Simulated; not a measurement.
# GdTaO2: a trial structure relaxed

Where does this trial cell of GdTaO2 go when cell and atoms are let free?

Method: DFT PBE, scalar-relativistic, plane waves, PAW.

1 further run of the same task is left out (it didn't finish).

**1. The structure to begin with**

The structure is tetragonal, space group P4/mmm (No. 123). Conventional cell: a = 3.995 Å, b = 3.995 Å, c = 4.244 Å, α = 90.00°, β = 90.00°, γ = 90.00°. Gd (site symmetry 4/mmm) has 4 O at 2.00 Å as nearest neighbours. Ta (site symmetry 4/mmm) has 8 O at 2.91 Å as nearest neighbours. O (site symmetry mmm) is surrounded by 2 Gd at 2.00 Å.

As a file:

```xyz
4
Lattice="3.9950 0.0000 0.0000 0.0000 3.9950 0.0000 0.0000 0.0000 4.2438" Properties=species:S:1:pos:R:3 pbc="T T T"
Gd    1.9975    1.9975    0.0000
Ta    0.0000    0.0000    2.1219
O     0.0000    1.9975    0.0000
O     1.9975    0.0000    0.0000
```

A structure generator made this guess: random cell by space group and Wyckoff sites (P4/mmm, No. 123). Lengths come from tabulated atomic sizes and are only a guess.

**2. The guess as it stands, on a coarse mesh**

Contents of input.yaml:

```yaml
crystal:
  lattice:
    - [3.99503583, 0.0, 0.0]
    - [0.0, 3.99503583, 0.0]
    - [0.0, 0.0, 4.24379869]
  atoms:
    - { symbol: Gd, position: [0.5, 0.5, 0.0], spin: 7.0 }
    - { symbol: Ta, position: [0.0, 0.0, 0.5] }
    - { symbol: O, position: [0.0, 0.5, 0.0] }
    - { symbol: O, position: [0.5, 0.0, 0.0] }
basis:
  ecutwfc: 420
kpoints:
  mp_grid: { grid: [4, 4, 4] }
hamiltonian:
  xc: pbe
scf:
  occupations: { method: gaussian, width: 0.1 }
  lower_state_search: "off"
output:
  forces: true
  stress: true
  eigenvalues: true
  populations: true
magnetization:
  spin_polarized: true
```

Launch:

```
$ dft run input.yaml --threads 1 --pin off --max-ram 2560MiB --backend cpu --events-out ev --progress --plain --runs-dir out
```

What it wrote (excerpt; [...] marks lines left out):

```text
[...]
SCF converged after 20 iterations
Magnetization: 4.3170 μB (23.6585 up, 19.3415 down)
Absolute magnetization: 9.1566 μB (∫|ρ↑−ρ↓|, with the PAW one-centre terms)
Spin contamination: 2.4270 ħ² per cell (⟨S²⟩ above its minimum at these occupations)
Per-site moments (μB) at R_I (Å): [(6.399907289484083, 0.8239761399375), (-1.623135492445105, 1.2021055898792674), (-0.02145405753738638, 0.8239761399375), (-0.02145405753738646, 0.8239761399375)]
Free energy (F): -20395.704847 eV
[...]
E sigma→0 (E₀):  -20395.692932 eV
Entropy (-TS):   -0.023831 eV (-5.958 meV/atom)
Fermi energy:    12.530125 eV
[...]
--- Forces (eV/Å), atoms counted from 1 ---
  atom   1  Gd     0.00000000     0.00000000     0.00000000
  atom   2  Ta    -0.00000000     0.00000000     0.00000000
  atom   3  O      0.00000000    -0.00000000     0.00000000
  atom   4  O      0.00000000     0.00000000     0.00000000
[...]
--- Stress (GPa, compression-positive) ---
       34.617642       0.000000       0.000000
        0.000000      34.617642       0.000000
        0.000000       0.000000     -13.236539
  P = ⅓ Tr σ = 18.6662 GPa (186.662 kbar)
--- Band table (eV; the first three rows and the last of 36) ---
[...]
--- Löwdin populations: 4 sites ---
  site symbol       q [e]    m [muB]
     0     Gd     17.7630     6.6819
     1     Ta     12.1658    -2.3610
     2      O      6.4675     0.0050
     3      O      6.4675     0.0050
  spilling = 0.003168 (of n_electrons = 43.000000)
```

It took 11 s on 1 thread of Arm Neoverse V1, shared host; peak memory 0.37 GiB.

Site by site:

```
atom  moment in the atom's sphere (μB)  Löwdin electrons
 Gd1                              6.40             17.76
 Ta2                             -1.62             12.17
  O3                             -0.02              6.47
  O4                             -0.02              6.47
```

From the probe: pressure 18.7 GPa, largest force 0.00 eV/Å, gap on this mesh none (metal). A cheap, loose relaxation comes first.

**3. Rough relaxation on the coarse mesh**

input.yaml: that of step 2 with these lines changed.

```diff
@@ -26 +26,6 @@
   spin_polarized: true
+relax:
+  adjacent_minimum: "off"
+  f_tol: 0.04
+  max_steps: 70
+  cell: { stress_tol: 0.4 }
```

Launch:

```
$ dft run input.yaml --threads 1 --pin off --max-ram 2560MiB --backend cpu --events-out ev --progress --plain --runs-dir out
```

What it wrote:

```text
Warning: RAYON_NUM_THREADS=1 ignored (pool sized by the plan → 1); use --threads N
Gd: projections on atomic orbitals take those of the free atom [Kr 4d10] 4f7 5s2 5p6 5d1 6s2, of charge +0.00 (hamiltonian.pseudopotentials.projection_atoms); the dataset's partial waves leave at most 2.5e-4 of an orbital's norm unspanned inside its sphere
Engine: dft, aarch64-unknown-linux-gnu
Pseudopotentials: kind: paw
Pseudopotential: Gd, paw, valence charge 18, recommended cutoff 420 eV (normal), Gd.paw
Pseudopotential: Ta, paw, valence charge 13, recommended cutoff 420 eV (normal), Ta.paw
Pseudopotential: O, paw, valence charge 6, recommended cutoff 420 eV (normal), O.paw
Functional definition: PBE
  parameter kappa = 0.804
  parameter beta = 0.06672455060314922
  exchange = pbe_x(kappa = kappa, mu = beta*pi^2/3)
  correlation = pbe_c(beta = beta)
Crystal: 4 atoms, lattice volume = 67.732 Å³
Basis set: ecut = 420 eV, 1327 PW (Γ), exchange–correlation on 54×54×60 points (8 copies of the dense FFT grid, shifted against one another)
Bands: 30, of which v1, the nominal top of the filled ones, is band 22 counted from 1 (21 counted from 0)
Symmetry: 16 space group operations
Space group: P4/mmm (ITA 123), of the structure as read, at distance tolerance 4.1e-5 Å
Magnetic group: BNS 123.339 (UNI 999), of the structure as read, at distance tolerance 4.1e-5 Å
k-points: 18 of 64
Non-local potential: Gd, projectors of the file, l = 0: 3, l = 1: 2, l = 2: 2, l = 3: 3
Non-local potential: Ta, projectors of the file, l = 0: 3, l = 1: 2, l = 2: 2, l = 3: 1
Non-local potential: O, projectors of the file, l = 0: 2, l = 1: 2, l = 2: 1
PAW form: soft (Blöchl's): semilocal exchange-correlation on the pseudo side does not see the compensation charge
PAW one-centre angular grid: Gd, 590 points (default); XC on 64 Gauss nodes
PAW one-centre angular grid: Ta, 590 points (default); XC on 64 Gauss nodes
PAW one-centre angular grid: O, 110 points (default); XC on 64 Gauss nodes
Initial density: superposition of atomic densities (chi_scale 0.1, normalization cell, long waves kept (reshape's long-wave potential 0.01 eV rms))
Starting moments: Σ|m| = 7 μB on 1 of 4 sites
Initial wavefunctions: pseudopotential atomic-orbital guess
Functional: x = pbe(κ = 0.804, μ = 0.2195149727645171), c = pbe(β = 0.06672455060314922)
SCF iter   1: F=—  HF=-20396.830790 eV  |F-HF|=—  |Δ(HF+E_count)|=         —  Δρ=2.13e-1 (↑1.75e-1 ↓2.13e-1)  dr2=1.24e2  dr2_m=3.06e0  M=3.788 μB ∫|m|=3.934 μB  β_m=0.05  ethr=3.10e-3  ⟨swp⟩=5.8  Hψ=4274  notcnv=0
Mixer restart at iter 1: flushing history
preconditioner: auto → Kerker (q_TF=auto, 2.529 Å⁻¹)  [metal: Δε(μ)=0.002 eV  Ē_g=9.620 eV  σ=0.100 eV  W_gap=0.01  n_scr=18 (ndim 8)  ℏωp=25.9 eV  f_vac=0.000  D(μ)=14.57/eV (n_scr^D=260)]
spin=Collinear: Kerker preconditioning applied to the charge; magnetization (m = ρ↑ − ρ↓) channel mixes plain (no charge-response kernel on spin).
SCF iter   2: F=—  HF=-20393.972928 eV  |F-HF|=—  |Δ(HF+E_count)|=    2.86e0  Δρ=1.70e-1 (↑1.54e-1 ↓1.70e-1)  dr2=4.68e0  dr2_m=1.54e1  M=6.735 μB ∫|m|=6.896 μB  β_m=1.00  ethr=3.10e-3  ⟨swp⟩=2.6  Hψ=2195  notcnv=0  defer=50
SCF iter   3: F=—  HF=-20391.307284 eV  |F-HF|=—  |Δ(HF+E_count)|=    2.67e0  Δρ=7.46e-2 (↑4.47e-2 ↓7.46e-2)  dr2=1.67e1  dr2_m=2.55e-1  M=5.910 μB ∫|m|=6.235 μB  β_m=0.17  ethr=3.10e-3  ⟨swp⟩=2.4  Hψ=2391  notcnv=0  defer=44
Mixer restart at iter 3: flushing history
SCF iter   4: F=—  HF=-20392.704120 eV  |F-HF|=—  |Δ(HF+E_count)|=    1.40e0  Δρ=4.99e-2 (↑2.72e-2 ↓4.99e-2)  dr2=2.55e0  dr2_m=1.65e-1  M=6.278 μB ∫|m|=6.833 μB  β_m=0.37  ethr=3.10e-3  ⟨swp⟩=3.2  Hψ=2565  notcnv=0  defer=32
Mixer restart at iter 4: flushing history
SCF iter   5: F=—  HF=-20392.981237 eV  |F-HF|=—  |Δ(HF+E_count)|=   2.77e-1  Δρ=3.65e-2 (↑2.06e-2 ↓3.65e-2)  dr2=1.19e0  dr2_m=2.31e-1  M=6.429 μB ∫|m|=6.959 μB  β_m=1.00  ethr=3.10e-3  ⟨swp⟩=2.5  Hψ=1801  notcnv=0  defer=26
SCF iter   6: F=—  HF=-20393.846192 eV  |F-HF|=—  |Δ(HF+E_count)|=   8.65e-1  Δρ=1.74e-2 (↑1.74e-2 ↓1.58e-2)  dr2=8.52e-1  dr2_m=3.99e-2  M=6.382 μB ∫|m|=7.172 μB  β_m=1.00  ethr=2.77e-3  ⟨swp⟩=2.0  Hψ=1497  notcnv=0  defer=26
SCF iter   7: F=—  HF=-20394.677160 eV  |F-HF|=—  |Δ(HF+E_count)|=   8.31e-1  Δρ=2.02e-2 (↑2.02e-2 ↓1.35e-2)  dr2=7.52e-1  dr2_m=5.59e-2  M=5.803 μB ∫|m|=7.384 μB  β_m=0.30  ethr=1.98e-3  ⟨swp⟩=2.6  Hψ=2187  notcnv=0  defer=31
Mixer restart at iter 7: flushing history
spin-set hold released at iteration 7 (site moments contracting): the magnetisation degrees of freedom join the quasi-Newton model from the next iteration; the mixer history was flushed
SCF iter   8: F=—  HF=-20395.093387 eV  |F-HF|=—  |Δ(HF+E_count)|=   4.16e-1  Δρ=1.25e-2 (↑1.25e-2 ↓6.51e-3)  dr2=1.13e-1  dr2_m=3.73e-2  M=5.946 μB ∫|m|=7.566 μB  β_m=0.65  ethr=1.75e-3  ⟨swp⟩=2.1  Hψ=1582  notcnv=0  defer=32
SCF iter   9: F=—  HF=-20395.570592 eV  |F-HF|=—  |Δ(HF+E_count)|=   4.77e-1  Δρ=2.25e-2 (↑2.25e-2 ↓1.22e-2)  dr2=7.28e-1  dr2_m=8.05e-2  M=5.425 μB ∫|m|=7.775 μB  β_m=0.66  ethr=2.62e-4  ⟨swp⟩=3.0  Hψ=2399  notcnv=0  defer=35
SCF iter  10: F=—  HF=-20395.612921 eV  |F-HF|=—  |Δ(HF+E_count)|=   4.23e-2  Δρ=8.08e-3 (↑7.73e-3 ↓8.08e-3)  dr2=4.66e-2  dr2_m=2.70e-2  M=5.283 μB ∫|m|=8.191 μB  β_m=0.64  ethr=2.62e-4  ⟨swp⟩=2.6  Hψ=2088  notcnv=0  defer=34
SCF iter  11: F=—  HF=-20395.626155 eV  |F-HF|=—  |Δ(HF+E_count)|=   1.32e-2  Δρ=6.74e-3 (↑5.44e-3 ↓6.74e-3)  dr2=9.02e-3  dr2_m=2.14e-2  M=5.111 μB ∫|m|=8.335 μB  β_m=0.82  ethr=1.08e-4  ⟨swp⟩=2.2  Hψ=1884  notcnv=0  defer=35
SCF iter  12: F=—  HF=-20395.668906 eV  |F-HF|=—  |Δ(HF+E_count)|=   4.28e-2  Δρ=5.96e-3 (↑4.66e-3 ↓5.96e-3)  dr2=2.57e-2  dr2_m=1.39e-2  M=4.761 μB ∫|m|=8.674 μB  β_m=0.91  ethr=2.10e-5  ⟨swp⟩=2.0  Hψ=1920  notcnv=0  defer=35
SCF iter  13: F=—  HF=-20395.702652 eV  |F-HF|=—  |Δ(HF+E_count)|=   3.37e-2  Δρ=1.95e-3 (↑1.95e-3 ↓1.24e-3)  dr2=3.87e-3  dr2_m=1.16e-3  M=4.376 μB ∫|m|=9.096 μB  β_m=0.92  ethr=2.10e-5  ⟨swp⟩=2.5  Hψ=2151  notcnv=0  defer=36
SCF iter  14: F=—  HF=-20395.704359 eV  |F-HF|=—  |Δ(HF+E_count)|=   1.71e-3  Δρ=1.97e-3 (↑1.97e-3 ↓6.45e-4)  dr2=4.85e-3  dr2_m=7.15e-4  M=4.395 μB ∫|m|=9.095 μB  β_m=0.96  ethr=9.01e-6  ⟨swp⟩=2.1  Hψ=1591  notcnv=0  defer=36
SCF iter  15: F=—  HF=-20395.705035 eV  |F-HF|=—  |Δ(HF+E_count)|=   6.76e-4  Δρ=6.76e-4 (↑6.76e-4 ↓5.32e-4)  dr2=2.46e-4  dr2_m=1.57e-4  M=4.323 μB ∫|m|=9.142 μB  β_m=0.98  ethr=9.01e-6  ⟨swp⟩=2.4  Hψ=1513  notcnv=0  defer=36
SCF iter  16: F=—  HF=-20395.705157 eV  |F-HF|=—  |Δ(HF+E_count)|=   1.22e-4  Δρ=8.94e-4 (↑8.94e-4 ↓2.95e-4)  dr2=9.78e-4  dr2_m=1.26e-4  M=4.293 μB ∫|m|=9.166 μB  β_m=0.98  ethr=5.71e-7  ⟨swp⟩=2.0  Hψ=1780  notcnv=0  defer=36
SCF iter  17: F=—  HF=-20395.705158 eV  |F-HF|=—  |Δ(HF+E_count)|=   9.31e-7  Δρ=2.64e-4 (↑2.64e-4 ↓1.55e-4)  dr2=4.80e-5  dr2_m=1.92e-5  M=4.328 μB ∫|m|=9.144 μB  β_m=0.99  ethr=5.71e-7  ⟨swp⟩=2.0  Hψ=1757  notcnv=0  defer=36
SCF iter  18: F=—  HF=-20395.704845 eV  |F-HF|=—  |Δ(HF+E_count)|=   3.13e-4  Δρ=8.43e-5 (↑7.23e-5 ↓8.43e-5)  dr2=4.94e-6  dr2_m=2.82e-6  M=4.317 μB ∫|m|=9.154 μB  β_m=0.99  ethr=1.12e-7  ⟨swp⟩=2.0  Hψ=1733  notcnv=0  defer=38
SCF iter  19: F=—  HF=-20395.704847 eV  |F-HF|=—  |Δ(HF+E_count)|=   2.32e-6  Δρ=1.71e-5 (↑1.71e-5 ↓1.27e-5)  dr2=1.88e-7  dr2_m=8.85e-8  M=4.318 μB ∫|m|=9.152 μB  β_m=1.00  ethr=1.15e-8  ⟨swp⟩=2.0  Hψ=1753  notcnv=0  defer=38
iter 20 did not close the SCF: its close was put off until two iterations running show no level that it waits for move by more than its bar (scf_convergence_deferred on its scf_iter line)
SCF iter  20: F=-20395.704847 eV  HF=-20395.704847 eV  |F-HF|=6.77e-10  |Δ(HF+E_count)|=   2.11e-7  Δρ=5.90e-6 (↑5.90e-6 ↓3.64e-6)  dr2=2.70e-8  dr2_m=8.64e-9  M=4.317 μB ∫|m|=9.153 μB  β_m=0.92  ethr=2.33e-10  ⟨swp⟩=9.6  Hψ=4940  notcnv=0
iter 21 did not close the SCF: its close was put off until two iterations running show no level that it waits for move by more than its bar (scf_convergence_deferred on its scf_iter line)
SCF iter  21: F=-20395.704847 eV  HF=-20395.704847 eV  |F-HF|=7.29e-9  |Δ(HF+E_count)|=   1.66e-8  Δρ=3.42e-6 (↑3.42e-6 ↓1.19e-6)  dr2=1.29e-8  dr2_m=1.50e-9  M=4.317 μB ∫|m|=9.153 μB  β_m=0.96  ethr=6.29e-11  ⟨swp⟩=2.2  Hψ=3418  notcnv=0
SCF iter  22: F=-20395.704847 eV  HF=-20395.704847 eV  |F-HF|=1.72e-9  |Δ(HF+E_count)|=   2.32e-9  Δρ=9.62e-7 (↑9.62e-7 ↓7.83e-7)  dr2=2.40e-9  dr2_m=6.27e-11  M=4.317 μB ∫|m|=9.153 μB  ethr=2.99e-11  ⟨swp⟩=1.7  Hψ=2880  notcnv=0
SCF 1 converged in 22 iterations: F = -20395.704847 eV  dr2 = 2.40e-9
relax step   1: F+E_penalty+E_count = -20395.70484729 eV  Δ(F+E_penalty+E_count) = +0.000e0 eV  max|allowed force component| = 1.223e-29 eV/Å  Δτ_max = 0.0000 Å  P = +18.666 GPa  Ω = 67.732 Å³  (22 SCF iters, dr2 threshold 1.00e-7 eV, accepted)
[... from here on, the SCF cycles and remarks between the steps are left out ...]
relax step   2: F+E_penalty+E_count = -20397.01731466 eV  Δ(F+E_penalty+E_count) = -1.312e0 eV  max|allowed force component| = 4.654e-29 eV/Å  Δτ_max = 0.0000 Å  P = +4.402 GPa  Ω = 71.356 Å³  energy of the carried Pulay correction = -7.671e-3 eV  (9 SCF iters, dr2 threshold 4.00e-7 eV, accepted)
relax step   3: F+E_penalty+E_count = -20397.55554145 eV  Δ(F+E_penalty+E_count) = -5.382e-1 eV  max|allowed force component| = 6.350e-29 eV/Å  Δτ_max = 0.0000 Å  P = -0.361 GPa  Ω = 70.429 Å³  energy of the carried Pulay correction = -5.645e-3 eV  (8 SCF iters, dr2 threshold 4.00e-7 eV, accepted)
relax step   4: F+E_penalty+E_count = -20397.94171087 eV  Δ(F+E_penalty+E_count) = -3.862e-1 eV  max|allowed force component| = 1.551e-28 eV/Å  Δτ_max = 0.0000 Å  P = -2.513 GPa  Ω = 68.062 Å³  energy of the carried Pulay correction = -4.862e-4 eV  (8 SCF iters, dr2 threshold 4.00e-7 eV, accepted)
relax step   5: F+E_penalty+E_count = -20398.34953330 eV  Δ(F+E_penalty+E_count) = -4.078e-1 eV  max|allowed force component| = 7.613e-29 eV/Å  Δτ_max = 0.0000 Å  P = -3.951 GPa  Ω = 65.046 Å³  energy of the carried Pulay correction = +6.326e-3 eV  (13 SCF iters, dr2 threshold 4.00e-7 eV, accepted)
relax step   6: F+E_penalty+E_count = -20398.68908888 eV  Δ(F+E_penalty+E_count) = -3.396e-1 eV  max|allowed force component| = 5.670e-30 eV/Å  Δτ_max = 0.0000 Å  P = -2.732 GPa  Ω = 61.694 Å³  energy of the carried Pulay correction = +1.426e-2 eV  (9 SCF iters, dr2 threshold 4.00e-7 eV, accepted)
relax step   7: F+E_penalty+E_count = -20398.91980659 eV  Δ(F+E_penalty+E_count) = -2.307e-1 eV  max|allowed force component| = 5.571e-30 eV/Å  Δτ_max = 0.0000 Å  P = -0.913 GPa  Ω = 58.251 Å³  energy of the carried Pulay correction = +2.284e-2 eV  (11 SCF iters, dr2 threshold 4.00e-7 eV, accepted)
relax step   8: F+E_penalty+E_count = -20398.86259420 eV  Δ(F+E_penalty+E_count) = +5.721e-2 eV  max|allowed force component| = 2.490e-30 eV/Å  Δτ_max = 0.0000 Å  P = +2.812 GPa  Ω = 55.265 Å³  energy of the carried Pulay correction = +3.068e-2 eV  (11 SCF iters, dr2 threshold 4.00e-7 eV, rejected (line search))
relax step   9: F+E_penalty+E_count = -20398.94778700 eV  Δ(F+E_penalty+E_count) = -2.798e-2 eV  max|allowed force component| = 2.342e-30 eV/Å  Δτ_max = 0.0000 Å  P = -0.549 GPa  Ω = 57.498 Å³  energy of the carried Pulay correction = +2.478e-2 eV  (10 SCF iters, accepted)
relax step  10: F+E_penalty+E_count = -20398.95126483 eV  Δ(F+E_penalty+E_count) = -3.478e-3 eV  max|allowed force component| = 1.077e-28 eV/Å  Δτ_max = 0.0000 Å  P = -0.074 GPa  Ω = 57.123 Å³  energy of the carried Pulay correction = +2.576e-2 eV  (7 SCF iters, dr2 threshold 4.00e-7 eV, accepted)
relax step  11: F+E_penalty+E_count = -20399.00069408 eV  Δ(F+E_penalty+E_count) = -4.943e-2 eV  max|allowed force component| = 1.149e-28 eV/Å  Δτ_max = 0.0000 Å  P = +1.051 GPa  Ω = 57.123 Å³  stress off target by 1.70e0 GPa  SCF on the basis re-selected at this cell (its energy is not comparable with the rows above)  (7 SCF iters)
relax step  12: F+E_penalty+E_count = -20399.00164462 eV  Δ(F+E_penalty+E_count) = -9.505e-4 eV  max|allowed force component| = 2.268e-30 eV/Å  Δτ_max = 0.0000 Å  P = -0.014 GPa  Ω = 57.445 Å³  energy of the carried Pulay correction = -9.626e-4 eV  (6 SCF iters, dr2 threshold 4.00e-7 eV, accepted)
relax step  13: F+E_penalty+E_count = -20399.00274570 eV  Δ(F+E_penalty+E_count) = -1.101e-3 eV  max|allowed force component| = 5.522e-30 eV/Å  Δτ_max = 0.0000 Å  P = +0.018 GPa  Ω = 57.445 Å³  stress off target by 3.90e-2 GPa  SCF on the basis re-selected at this cell (its energy is not comparable with the rows above)  (6 SCF iters)
basis re-selected at this cell: Δ(F+E_penalty+E_count) = -1.101e-3 eV, ΔP = +0.032 GPa vs the last step (what re-selecting the basis moved, of the pressure what is left beyond the Pulay correction that the steps carried, after the strain that the cell walked since its last selection, with what the two solves' SCF thresholds leave and, on support functions, any second-order correction that the steps lacked; it is no measure of the basis error at this ecutwfc). This SCF's stress stands 3.90e-2 GPa from its target on what of the cell is left free (relax.cell.stress_tol is 4.00e-1 GPa) and its largest allowed force component is 5.52e-30 eV/Å (relax.f_tol is 4.00e-2 eV/Å): within both
SCF converged after 6 iterations
Magnetization: 6.6528 μB (24.8264 up, 18.1736 down)
Absolute magnetization: 7.3720 μB (∫|ρ↑−ρ↓|, with the PAW one-centre terms)
Spin contamination: 0.3593 ħ² per cell (⟨S²⟩ above its minimum at these occupations)
Per-site moments (μB) at R_I (Å): [(6.697068397925051, 0.9076695232835241), (-0.23513032538631554, 1.0945794487231668), (0.00977252295074897, 0.9076695232835241), (0.009772522950749714, 0.9076695232835241)]
Free energy (F): -20399.002746 eV
Harris-Foulkes:  -20399.002746 eV  (|F-HF|=1.16e-10)
Internal energy: -20398.991869 eV  (E = F + TS)
E sigma→0 (E₀):  -20398.997307 eV
Entropy (-TS):   -0.010877 eV (-2.719 meV/atom)
Fermi energy:    15.910309 eV
--- Per-component energies (eV) ---
  E_band       = -49.357039
  E_kinetic    = 1123.457614
  E_local      = -2958.817116  (includes V_loc(G=0)·N_el)
  E_nonlocal   = 397.686734
  E_hartree    = 1160.730691
  E_xc         = -600.640465
  E_vxc        = -647.155263  (∫ρ·V_xc dr)
  E_paw        = -15160.212589  (= ΣΔE_a)
  E_vpaw       = -285.995966  (= ΣTr[D̂ρ^β])
  E_aug_tail   = 0.004920  (compensation charges beyond the density's cutoff)
  E_ewald      = -4361.201657
  E_smearing   = -0.010877  (= −TS)
  E_closure    = 0.000000  (closes the sum)
  Σ components = -20399.002746   (vs F -20399.002746, Δ=0.00e0)
--- Forces (eV/Å), atoms counted from 1 ---
  atom   1  Gd     0.00000000    -0.00000000     0.00000000
  atom   2  Ta     0.00000000     0.00000000     0.00000000
  atom   3  O      0.00000000     0.00000000     0.00000000
  atom   4  O     -0.00000000    -0.00000000     0.00000000
  max |Σ_I F_I| component: 5.52e-30 eV/Å
--- Stress (GPa, compression-positive) ---
        0.039016       0.000000       0.000000
        0.000000       0.039016       0.000000
        0.000000       0.000000      -0.023318
  P = ⅓ Tr σ = 0.0182 GPa (0.182 kbar)
--- Band table (eV; the first three rows and the last of 36) ---
  k-point 0 ↑: bands = ["-53.1898", "-28.5282", "-19.6642", "-19.6642", "-19.2549", "-6.3047", "-6.3047", "-5.2542", "-3.9031", "-3.6767", "10.4852", "10.4852", "11.3266", "11.3266", "11.7301", "11.7555", "12.2358", "12.2358", "12.2605", "12.8276", "12.8537", "13.0588", "13.1155", "13.5568", "13.5568", "14.2190", "16.6366", "17.4555", "17.7012", "17.7012"]
[... 3 lines left out ...]
--- Relaxed structure (11 steps of the walk, 10 accepted, 2 SCFs on fresh bases) ---
  F+E_penalty+E_count = -20399.00274570 eV   max|allowed force component| = 5.522e-30 eV/Å   (the final SCF, on the basis selected at the relaxed cell)
  cell:  # Å, volume = 57.4446 Å³
    - [4.400821931071632, 3.657105577617178e-34, 0.0]
    - [4.600874758937741e-34, 4.400821931071632, 0.0]
    - [0.0, 0.0, 2.9660691005834825]
  atoms:
    - { symbol: Gd, position: [0.5, 0.5, 0.0] }
    - { symbol: Ta, position: [-6.123641705642142e-35, -2.7645569601674026e-36, 0.49999999999999994] }
    - { symbol: O, position: [2.076816177693828e-34, 0.5, 0.0] }
    - { symbol: O, position: [0.5, -5.813293383552172e-35, 0.0] }
--- Löwdin populations: 4 sites ---
  site symbol       q [e]    m [muB]
     0     Gd     17.6238     6.9845
     1     Ta     12.1506    -0.3803
     2      O      6.5552     0.0250
     3      O      6.5552     0.0250
  spilling = 0.002682 (of n_electrons = 43.000000)
```

Run time: 91 s. Hardware: 1 thread of Arm Neoverse V1, shared host; peak memory 0.39 GiB.

Step by step:

```
step  E - E(step 1) (eV/cell)  largest force component (eV/Å)  pressure (GPa)  volume (Å³)
   1                   0.0000                          0.0000           18.67        67.73
   2                  -1.3125                          0.0000            4.40        71.36
   3                  -1.8507                          0.0000           -0.36        70.43
   4                  -2.2369                          0.0000           -2.51        68.06
   5                  -2.6447                          0.0000           -3.95        65.05
   6                  -2.9842                          0.0000           -2.73        61.69
   7                  -3.2150                          0.0000           -0.91        58.25
   8                  -3.1577                          0.0000            2.81        55.26
   9                  -3.2429                          0.0000           -0.55        57.50
  10                  -3.2464                          0.0000           -0.07        57.12
  11                  -3.2958                          0.0000            1.05        57.12
  12                  -3.2968                          0.0000           -0.01        57.44
  13                  -3.2979                          0.0000            0.02        57.44
```

Step 1 is the start. Steps 11, 13 each repeat the geometry before them on a plane-wave basis chosen anew, so the energy can jump there without any move. Step 8 was tried and not accepted.

|  | before | after | change |
| --- | --- | --- | --- |
| a (Å) | 3.995 | 4.401 | +10.2 % |
| b (Å) | 3.995 | 4.401 | +10.2 % |
| c (Å) | 4.244 | 2.966 | -30.1 % |
| volume (Å³/atom) | 16.93 | 14.36 | -15.2 % |
| shortest distance (Å) | 1.998 | 2.200 | +10.2 % |
| space group (0.01 Å) | P4/mmm | P4/mmm | same |

The run keeps the 16 symmetry operations of the start, so it could not have lowered the symmetry.

Per atom:

```
atom  moment in the atom's sphere (μB)  Löwdin electrons
 Gd1                              6.70             17.62
 Ta2                             -0.24             12.15
  O3                              0.01              6.56
  O4                              0.01              6.56
```

(Part 1 of 2 ends here.)
